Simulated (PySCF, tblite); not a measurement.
# C₅H₈BCl₂N: geometry, infrared bands and NMR shifts

Aim: predict the infrared bands and NMR shifts of C₅H₈BCl₂N (`ClCC[B@@H-]1[N+]#C[C@H]1CCl`).

The runs use tblite 0.8.0 and PySCF 2.14.0, with density-fitted response routines of our own; the level of theory stands in each step. All values are computed, except where a source is named. Atoms are numbered from 0 throughout.

### Step 1. Starting geometry

17 atoms, charge 0, multiplicity 1; geometry from: force field or distance geometry start.

Bonds of the start (Å): Cl0–C1 1.78, C1–C2 1.51, C2–B3 1.62, B3–N4 1.51, N4–C5 1.16, C5–C6 1.43, C6–C7 1.53, C7–Cl8 1.79, C6–B3 1.63, C1–H9 1.12, C1–H10 1.11, C2–H11 1.11, C2–H12 1.12, B3–H13 1.21, C6–H14 1.11, C7–H15 1.10, C7–H16 1.11.

### Step 2. Optimising the geometry with GFN2-xTB

What the job is given:

```
{"job": {"kind": "relax", "xc": "GFN2-xTB", "basis": "xTB"}, "charge": 0, "multiplicity": 1}
Cl    -3.827600    -0.398900     2.647500
C     -2.486900    -0.359400     1.481900
C     -2.464500     0.958700     0.737800
B     -1.245200     1.035000    -0.329600
N     -1.274400     2.307500    -1.136900
C     -1.435300     1.533900    -1.983200
C     -1.489900     0.142300    -1.676900
C     -0.271100    -0.649400    -2.154000
Cl    -0.505300    -1.138700    -3.855800
H     -1.537100    -0.493800     2.059600
H     -2.605400    -1.214100     0.782500
H     -2.366000     1.795900     1.458400
H     -3.442300     1.091300     0.205000
H     -0.172000     0.854400     0.196600
H     -2.501000    -0.302900    -1.799600
H      0.663600    -0.068800    -2.065400
H     -0.175400    -1.568700    -1.538900
```

Started as:

```
$ OMP_NUM_THREADS=1 python probes_run.py task.json out
```

This one command runs all jobs of the session in turn.

**Question.** This job is followed by: GFN2-xTB harmonic vibrations, gas phase; GIAO PBE0/pcSseg-1 NMR shielding, non-relativistic, gas phase. What will the session give for the following? strongest single infrared mode (GFN2-xTB); zero-point energy (GFN2-xTB); ¹³C shifts against TMS (PBE0/pcSseg-1); ¹H shifts against TMS (PBE0/pcSseg-1); ³⁵Cl shifts against HCl (PBE0/pcSseg-1); ¹¹B shifts against BF3·OEt2 (PBE0/pcSseg-1); ¹⁵N shifts against NH3 (PBE0/pcSseg-1); surface potential, least and greatest.

As calculated:

```
                                   quantity                                               value
  strongest single infrared mode (GFN2-xTB)                               2409 cm⁻¹, 162 km/mol
               zero-point energy (GFN2-xTB)                                       75.8 kcal/mol
     ¹³C shifts against TMS (PBE0/pcSseg-1)                   123.0, 52.7, 49.6, 42.5, 40.0 ppm
      ¹H shifts against TMS (PBE0/pcSseg-1)  7.36, 4.07, 4.02, 3.86, 3.79, 2.59, 2.43, 2.12 ppm
    ³⁵Cl shifts against HCl (PBE0/pcSseg-1)                                        138, 128 ppm
¹¹B shifts against BF3·OEt2 (PBE0/pcSseg-1)                                            86.7 ppm
     ¹⁵N shifts against NH3 (PBE0/pcSseg-1)                                           305.8 ppm
      surface potential, least and greatest                                  -1.66 V and 2.35 V
```

**Reading.** Over 149 steps the energy fell by 1.598 eV; of the close pairs, B3–N4 changed most, 1.507 to 3.510 Å. All 45 modes are real, so the xTB geometry is a minimum. The strongest single mode, at 2409 cm⁻¹, moves mainly C5 and N4. GFN2-xTB is a fitted tight-binding method: band positions and strengths are rough. Its intensities can rank the bands wrongly. The structure rearranged or came apart on optimisation; the results belong to the end geometry, not to the formula as drawn. Shifts at one fixed geometry are not the observed spectrum, which averages over the motion. At PBE0/pcSseg-1: The largest span, 505 ppm, is at N4, where the paramagnetic term is -378 ppm. By nearest atom (PBE0/pcSseg-1), the HOMO sits on Cl0 70 %; Cl8 7 % and the LUMO on B3 53 %; H13 15 %.

Wall times with 17 atoms in the input: PBE0/pcSseg-1 NMR shielding in PySCF, 92 s, on one thread of Arm Neoverse N1. The hosts were shared with other jobs, which can slow a run.
